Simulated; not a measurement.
# CsH (P6_3/mmc, relaxed from the wurtzite prototype): optics inputs, tried as typed, part 2 of 3

Aim: run 4 optics inputs for CsH (P6_3/mmc, relaxed from the wurtzite prototype) as typed, and read from each log whether it ends well.

Plane waves, PAW; the settings change from run to run, as each input shows; no spin-orbit coupling unless a run is so named.

**4. Try 3**

Input file input.yaml:

```yaml
crystal:
  lattice:
    - [5.3394202604, 0.0, 0.0]
    - [-2.6697101302, 4.624073587, 0.0]
    - [0.0, 0.0, 6.3516047681]
  atoms:
    - { symbol: Cs, position: [0.3333333333, 0.6666666667, -0.0624994652] }
    - { symbol: Cs, position: [0.6666666667, 0.3333333333, 0.4375005348] }
    - { symbol: H, position: [0.3333333333, 0.6666666667, 0.4374994652] }
    - { symbol: H, position: [0.6666666667, 0.3333333333, 0.9374994652] }
kpoints:
  mp_grid: { grid: [6, 6, 4] }
hamiltonian:
  xc: r2scan
scf:
  occupations: { method: fixed }
output:
  optics:
    e_range: [2, 30]
    de: 0.05
    sigma: 0.25
    scissors: 1.5
    scheme: fermi_dirac
    bands: auto
  write_density: true
  write_potential: true
  elf: true
  volumetric_format: npy
```

Launch:

```sh
$ dft run input.yaml --threads 4 --pin off --max-ram 3686MiB --backend cpu --events-out ev --progress --plain --runs-dir out
```

What it wrote:

```text
Warning: the atoms were moved onto the symmetric positions of the space group found under crystal.symmetry.tolerance 1.0e-5 (fractional; no operation is sought that the atoms, as they stand in a round, miss by more than twice it, and no atom is moved by as much as it), and the run uses the moved positions. Before a round's move an operation carried an atom to 6.79e-6 Å from where it should land, the largest such distance. Atom 0 (counting from 0) moved farthest, by 3.40e-6 Å; the longest move in fractions of the cell, of whichever atom, is 0.05 of the tolerance, in 1 round. To run the atoms as typed, lower crystal.symmetry.tolerance until the operations that they miss are no longer found, or set crystal.symmetry.detect: false (a key that needs symmetry detection or time reversal refuses this as the deck is read). The positions used, in the order of the run's atom list: position: [0.3333333333333333, 0.6666666666666666, -0.06249999999999995]; position: [0.6666666666666666, 0.3333333333333333, 0.4375]; position: [0.3333333333333333, 0.6666666666666666, 0.4375]; position: [0.6666666666666666, 0.3333333333333333, 0.9375]; The lattice was moved too: crystal.lattice keeps the space group found at crystal.symmetry.tolerance 1.0e-5 only nearly: the operation that it misses by the most changes a squared length by the fraction 4.60e-12. The run uses the lattice that is a stretch of the typed one, with no rotation, onto the one that keeps every operation to a double's rounding (on a very oblique basis the stretch itself rounds by more); the deck's lattice vector that moved farthest moved by 7.09e-12 Å. To run the lattice as typed, set crystal.symmetry.detect: false, as for the atoms. crystal.lattice made exact, in Å and degrees: [[5.339420260407088, 0.0, 0.0], [-2.669710130203544, 4.624073586993861, 0.0], [0.0, 0.0, 6.3516047681]]. Pasted over the deck's crystal.lattice, beside positions in fractional coordinates, it runs the same cell (given as lengths and angles, that cell in the form's own orientation, a rigid turn of the misfit's size from the one run here, for which a checkpoint.post_process_only pass over this run's state can be refused: where this run relaxes nothing, give such a pass this deck's own crystal.lattice, as typed; behind a relaxation, as crystal.lattice, the state's own cell, identity.cell in its checkpoint.json), and a matrix so pasted ends this notice, except on a very skew basis of the lattice, where the rounding of the pasted numbers themselves can read as a misfit: the cell is then moved again, and that move is told again. The lattice as run is in this notice's lattice.as_run_ang field (Run.prep()["deck_notices"] in Python, the deck_notice line of an events file, deck_notices of dft run --dry-run=json, or deck_notices in record.json in the deck's checkpoint.write directory).
Warning: RAYON_NUM_THREADS=4 ignored (pool sized by the plan → 4); use --threads N
Engine: dft, aarch64-unknown-linux-gnu
Pseudopotentials: kind: paw
Pseudopotential: Cs, paw, valence charge 9, recommended cutoff 500 eV (meta_gga), Cs.paw
Pseudopotential: H, paw, valence charge 1, recommended cutoff 500 eV (meta_gga), H.paw
Functional definition: r2SCAN
  parameter k0 = 0.174
  parameter k1 = 0.065
  parameter a1 = 4.9479
  exchange = r2scan_x(k0 = k0, k1 = k1, a1 = a1)
  correlation = r2scan_c
Crystal: 4 atoms, lattice volume = 156.820 Å³
Basis set: ecut = 500 eV, 3971 PW (Γ), exchange–correlation on 160×160×192 points (64 copies of the dense FFT grid, shifted against one another)
Bands: 14, of which v1, the nominal top of the filled ones, is band 10 counted from 1 (9 counted from 0)
Symmetry: 24 space group operations
Space group: P63/mmc (ITA 194), of the structure as read, at distance tolerance 5.4e-5 Å
k-points: 21 of 144
Non-local potential: Cs, projectors of the file, l = 0: 3, l = 1: 2, l = 2: 2, l = 3: 2
Non-local potential: H, projectors of the file, l = 0: 2, l = 1: 1
PAW form: soft (Blöchl's): semilocal exchange-correlation on the pseudo side does not see the compensation charge
PAW frozen core: Cs, regenerated for the run's functional (the file was generated under x = pbe(κ = 0.804, μ = 0.2195149727645171), c = pbe(β = 0.06672455060314922))
PAW one-centre angular grid: Cs, 302 points (default); XC on 160 Gauss nodes
PAW one-centre angular grid: H, 302 points (default); XC on 160 Gauss nodes
Initial density: superposition of atomic densities (neutral atoms: chi_scale 0, normalization atom), corrected by the library's trained network
Initial wavefunctions: pseudopotential atomic-orbital guess
Functional: x = r2scan, c = r2scan; τ floored in thin density (d = 2e-4 eV/Å³)
SCF iter   1: F=—  HF=-11404.607599 eV  |F-HF|=—  |Δ(HF+E_count)|=         —  Δρ=3.35e-3  dr2=2.56e-2  dr2_τ=1.54e-3  ethr=1.77e-3  ⟨swp⟩=5.0  Hψ=1479  notcnv=0  defer=36
preconditioner: auto → Resta (q_TF=auto, 1.936 Å⁻¹)  ε∞=2.2  [insulator: Δε(μ)=3.285 eV  Ē_g=10.731 eV  n_scr=20 (ndim 8)  ℏωp=11.9 eV  f_vac=0.152  ε∞_Penn≈2.2]
SCF iter   2: F=—  HF=-11404.612675 eV  |F-HF|=—  |Δ(HF+E_count)|=   5.08e-3  Δρ=1.41e-3  dr2=4.61e-3  dr2_τ=1.50e-4  ethr=1.28e-4  ⟨swp⟩=2.4  Hψ=734  notcnv=0  defer=38
SCF iter   3: F=—  HF=-11404.612337 eV  |F-HF|=—  |Δ(HF+E_count)|=   3.39e-4  Δρ=3.35e-4  dr2=1.67e-4  dr2_τ=1.49e-5  ethr=2.31e-5  ⟨swp⟩=2.8  Hψ=537  notcnv=0  defer=39
SCF iter   4: F=—  HF=-11404.612603 eV  |F-HF|=—  |Δ(HF+E_count)|=   2.66e-4  Δρ=5.11e-5  dr2=9.13e-6  dr2_τ=3.97e-7  ethr=8.34e-7  ⟨swp⟩=2.3  Hψ=536  notcnv=0  defer=40
SCF iter   5: F=—  HF=-11404.612629 eV  |F-HF|=—  |Δ(HF+E_count)|=   2.65e-5  Δρ=2.35e-5  dr2=9.49e-7  dr2_τ=2.76e-8  ethr=4.56e-8  ⟨swp⟩=2.0  Hψ=521  notcnv=0  defer=35
SCF iter   6: F=—  HF=-11404.612665 eV  |F-HF|=—  |Δ(HF+E_count)|=   3.57e-5  Δρ=7.94e-6  dr2=9.69e-8  dr2_τ=3.14e-9  ethr=4.75e-9  ⟨swp⟩=2.7  Hψ=462  notcnv=0  defer=23
SCF iter   7: F=—  HF=-11404.612665 eV  |F-HF|=—  |Δ(HF+E_count)|=   2.79e-8  Δρ=2.40e-6  dr2=9.78e-9  dr2_τ=2.35e-10  ethr=4.85e-10  ⟨swp⟩=2.0  Hψ=336  notcnv=0  defer=23
SCF iter   8: F=—  HF=-11404.612665 eV  |F-HF|=—  |Δ(HF+E_count)|=   1.18e-8  Δρ=2.18e-7  dr2=5.54e-11  dr2_τ=3.79e-12  ethr=4.89e-11  ⟨swp⟩=2.3  Hψ=465  notcnv=0  defer=23
SCF iter   9: F=-11404.612665 eV  HF=-11404.612665 eV  |F-HF|=9.09e-12  |Δ(HF+E_count)|=  1.67e-10  Δρ=3.08e-8  dr2=1.20e-12  dr2_τ=7.02e-14  ethr=1.00e-12  ⟨swp⟩=6.8  Hψ=1628  notcnv=0
SCF 1 converged in 9 iterations: F = -11404.612665 eV  dr2 = 1.20e-12
NSCF: frozen V_eff on 21 k-points
Optics k sum: 0 of 21 k-points
[...]
NSCF: frozen V_eff on 21 k-points
Optics k sum: 0 of 21 k-points
[...]
output.optics: what the bands over the 69 summed would add to eps1, eps2 and the energy-loss function is held between a lower and an upper bound (8 Lanczos steps). eps1, eps2 and their loss function (loss_summed_bands) are given on every row as the summed bands alone make them. Along an axis, on a row where the two bounds hold the loss function to about 1 % of the greater of itself and 0.5 % of |1/eps|, its cell (loss_completed) is given, with the completed eps1 and eps2 that it is formed of (a cell that is left empty reads nan in the table and null in the record). The two bounds hold it so along every axis on all 449 rows up to 24.400 eV. On the 112 rows over 24.400 eV nothing is bounded, since the transitions into the bands left out begin about there (or, of a sum inside the cells of its k-points, the levels that a coarse mesh gives there end: a denser output.optics.nscf_kmesh lifts that): those cells are left empty. Under auto the run first worked up to 17.240 eV and, since the loss function's greatest value, with its upper flank down to half of it, did not stand under that energy, then up to 23.900 eV. The run works to bound the rows up to 23.900 eV and no higher ones: a peak of the loss function over that energy may be left empty with no warning. To have the run work for it, set output.optics.bands.spectra_wanted_up_to to a higher energy. To bound the rows up to 23.900 eV, whichever of them the table shows (the first pass's bands fell short of that, or broke a premise of the two bounds), the run solved the spectra's band pass at 59 and 69 bands: the last count reaches them. perfect_screening_sum, loss_f_sum_n_eff and, beside carriers, perfect_screening_limit are those of loss_summed_bands: over the bounded function the two sums would run over rows that are not all bounded, and lack what the bands left out lay past the top of the energy grid. Bounded is said of the bands left out alone, which are those that the basis at basis.ecutwfc holds: it says nothing of that cutoff, of the k-point mesh, of what the sum inside its cells errs by (eps2_relative_error), of the factors of all_electron_strengths, nor of how far the SCF is converged. The bands left out are taken at the k-points, and what their mean over the points' cells stands off that by is in neither bound: the run's estimate of it, which the test of a row counts in, is 0.06 % of |eps| at the most among the values given; where the mean stood off by over 0.5 % the points' spread read 0.1 to 3 times that
SCF converged after 9 iterations
Free energy (F): -11404.612665 eV
Harris-Foulkes:  -11404.612665 eV  (|F-HF|=9.09e-12)
Internal energy: -11404.612665 eV  (E = F + TS)
E sigma→0 (E₀):  -11404.612665 eV
Fermi energy:    1.765302 eV
--- Per-component energies (eV) ---
  E_band       = -153.284389
  E_kinetic    = 310.994547
  E_local      = -651.099732  (includes V_loc(G=0)·N_el)
  E_nonlocal   = 61.067060
  E_hartree    = 226.374372
  E_xc         = -343.441836
  E_vxc        = -300.968045  (∫ρ·V_xc dr)
  E_paw        = -10187.402231  (= ΣΔE_a)
  E_vpaw       = -40.584144  (= ΣTr[D̂ρ^β])
  E_aug_tail   = -0.000779  (compensation charges beyond the density's cutoff)
  E_vtau       = 14.557961  (kinetic-family band-sum trace: ∫τ·v_τ [+ j·A + Jᵃ·Aᵃ] dr)
  E_ewald      = -821.203825
  E_core_change = 0.099758  (= ΣΔE_core)
  E_smearing   = -0.000000  (= −TS)
  E_closure    = 0.000000  (closes the sum)
  Σ components = -11404.612665   (vs F -11404.612665, Δ=0.00e0)
--- Band table (eV; the first three rows and the last of 21) ---
  k-point 0: bands = ["-20.0923", "-19.9936", "-6.8370", "-6.5793", "-6.5793", "-6.3696", "-6.3696", "-6.2052", "0.5211", "0.9858", "6.1080", "6.6662", "6.6662", "7.5217"]
  k-point 1: bands = ["-20.0778", "-20.0080", "-6.7701", "-6.5489", "-6.5489", "-6.4006", "-6.4006", "-6.3288", "0.7963", "1.1298", "6.1942", "6.4155", "6.4155", "6.9192"]
  k-point 2: bands = ["-20.0429", "-20.0429", "-6.5770", "-6.5770", "-6.4751", "-6.4751", "-6.4751", "-6.4751", "1.1958", "1.1958", "6.2607", "6.2607", "6.4589", "6.4589"]
  k-point 20: bands = ["-20.0347", "-20.0347", "-6.8828", "-6.8828", "-6.5738", "-6.5738", "-6.2627", "-6.2627", "1.7653", "1.7653", "5.5887", "5.5887", "5.9069", "5.9069"]
```

Run time: 84 s. Hardware: 4 threads of Arm Neoverse V2, shared host; peak memory 1.4 GiB.

optics.tsv begins:

```
# eps_inf(xx yy zz) = 2.362507 2.362507 2.344176
# eps_inf_bands = all
# eps_inf_summed_bands(xx yy zz) = 2.356427 2.356427 2.338195
# eps_inf_completed(xx yy zz) = 2.362507 2.362507 2.344176
# eps2_relative_error = 0.0009
# eps_inf_relative_error = 0.0038
# f_sum_n_eff(xx yy zz) = 21.068792 21.068792 21.078686 of n_electrons = 20.000000
# n_bands = 69
# n_bands_set_by = photon_energy
# valid_up_to_ev = 23.658573
# least_direct_gap_ev = 3.379086e0 at k(fractional) = 0.000000 -0.500000 -0.500000, k_point = 11, channel = 0, bands = 9 10 (counted from 0)
```

The dielectric function from optics.tsv (yy equals xx), one row in 26 (narrow peaks fall between the rows), cut at 23.6 eV, above which the bands summed leave lines out:

```tsv
E (eV)	ε₂ xx	ε₂ zz	ε₁ xx	ε₁ zz
3.20	0.00	0.00	2.68	2.61
4.50	0.58	0.31	3.63	3.25
5.80	1.26	1.00	1.66	2.94
7.10	1.15	2.22	2.62	2.80
8.40	1.68	1.40	1.77	0.81
9.70	1.08	0.92	0.97	1.14
11.00	0.50	0.56	1.71	1.50
12.30	0.67	0.48	2.08	2.18
13.60	1.51	1.53	1.70	2.22
14.90	2.25	2.92	1.76	1.49
16.20	1.73	1.57	0.75	0.02
17.50	2.08	1.56	0.45	0.56
18.80	1.15	1.28	-0.40	0.02
20.10	0.69	0.73	-0.08	0.06
21.40	0.37	0.49	0.12	0.00
22.70	0.29	0.25	0.31	0.30
```

Tallest peaks of ε₂ in the range shown (mean of the periodic axes): 2.0 at 7.65 eV, 2.5 at 15.05 eV, 1.9 at 17.60 eV.

[end of part 2 of 3]
